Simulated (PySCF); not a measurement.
# HF/def2-SVP (core potential) run of MoN2H3ClO (SMILES [NH]=[Mo](=[NH])([OH])[Cl])

What is the vertical singlet–triplet gap of MoN2H3ClO at HF/def2-SVP (core potential)? 

The calculation is run with PySCF 2.14.0.

### 1 Starting point

MoN2H3ClO has 8 atoms, charge 0, and is taken as a singlet. As SMILES, `[NH]=[Mo](=[NH])([OH])[Cl]`. The shape is that of a PBE0-D4/def2-TZVP optimisation. This is one conformer, not always the lowest.

Bond lengths: N1–Mo2 1.719 Å, Mo2–N3 1.717 Å, Mo2–O4 1.882 Å, Mo2–Cl5 2.281 Å, N1–H6 1.012 Å, N3–H7 1.011 Å, O4–H8 0.961 Å. Angles: N1–Mo2–N3 110.0°, N1–Mo2–O4 109.1°, N1–Mo2–Cl5 107.8°, N3–Mo2–O4 107.7°, N3–Mo2–Cl5 108.3°, O4–Mo2–Cl5 114.0°, Mo2–N1–H6 152.0°, Mo2–N3–H7 154.7°, Mo2–O4–H8 119.4°.

### 2 The energy at HF/def2-SVP (core potential)

The input, input.py:

```python
from pyscf import gto, scf

mol = gto.M(
    atom='''
N     -2.012936     1.518584     1.251566
Mo     0.132281     0.032314    -0.684270
N      3.097828     0.181036     0.624932
O     -0.748709    -3.400940    -0.976988
Cl     0.205224     2.147107    -4.440289
H     -2.458534     2.570594     2.784700
H      4.396070     0.768741     1.897096
H     -2.436991    -3.925150    -0.562194
''',
    max_memory=1860,
    unit='bohr',
    ecp={'Mo': 'def2-svp'},
    basis='def2-svp',
    verbose=3,
    spin=0,
)

mf = scf.RHF(mol)
mf.conv_tol = 1e-10
mf.kernel()
if not mf.converged:
    mf = mf.newton().run(mf.mo_coeff, mf.mo_occ)

e_tot = mf.e_tot
print('Final energy', e_tot)
```

On the command line:

```
$ OMP_NUM_THREADS=1 python input.py
```

Log:

```text
converged SCF energy = -712.259742254298
Final energy -712.2597422542984
```

Run time: 2.7 s. Hardware: 1 thread of Arm Neoverse V2, shared host; peak memory 0.23 GiB.

### 3 The triplet at the same level

The input, calc.py:

```python
from pyscf import gto

system = gto.M(
    atom='''
N     -2.012936     1.518584     1.251566
Mo     0.132281     0.032314    -0.684270
N      3.097828     0.181036     0.624932
O     -0.748709    -3.400940    -0.976988
Cl     0.205224     2.147107    -4.440289
H     -2.458534     2.570594     2.784700
H      4.396070     0.768741     1.897096
H     -2.436991    -3.925150    -0.562194
''',
    spin=2,
    ecp={'Mo': 'def2-svp'},
    unit='bohr',
    max_memory=1860,
    verbose=3,
    basis='def2-svp',
    charge=0,
)

mf = system.UHF()
mf.conv_tol = 1e-10
mf.kernel()
if not mf.converged:
    mf = mf.newton().run(mf.mo_coeff, mf.mo_occ)

energy = mf.e_tot
print('Final energy', energy)
```

On the command line:

```
$ OMP_NUM_THREADS=1 python calc.py
```

Log:

```text
WARN: HOMO -0.25589012866846 >= LUMO -0.518237782293866

SCF not converged.
SCF energy = -712.17660805742 after 50 cycles  <S^2> = 2.2993351  2S+1 = 3.1933275
converged SCF energy = -712.176611400579  <S^2> = 2.3019053  2S+1 = 3.1949368
Final energy -712.1766114005788
```

Run time: 13 s. Hardware: 1 thread of Arm Neoverse V2, shared host; peak memory 0.24 GiB.

### 4 Summary of results

Level: HF/def2-SVP (core potential).

| quantity | value |
| --- | --- |
| singlet: total energy | -712.25974 Eh |
| singlet: dipole moment | 3.61 D |
| singlet: HOMO energy | -11.21 eV |
| singlet: LUMO energy | 1.64 eV |
| singlet: HOMO–LUMO gap | 12.85 eV |
| triplet: total energy | -712.17661 Eh |
| triplet: dipole moment | 4.38 D |
| triplet: HOMO energy (highest over α and β) | -8.48 eV |
| triplet: LUMO energy (lowest over α and β) | -0.66 eV |
| triplet: ⟨S²⟩ | 2.302 |
| vertical energy of the triplet above the singlet | 2.262 eV |

At this shape the triplet lies 2.26 eV (218 kJ/mol) above the singlet. ⟨S²⟩ (triplet) is 2.30 where a pure triplet has 2.00: the reference is spin-contaminated.
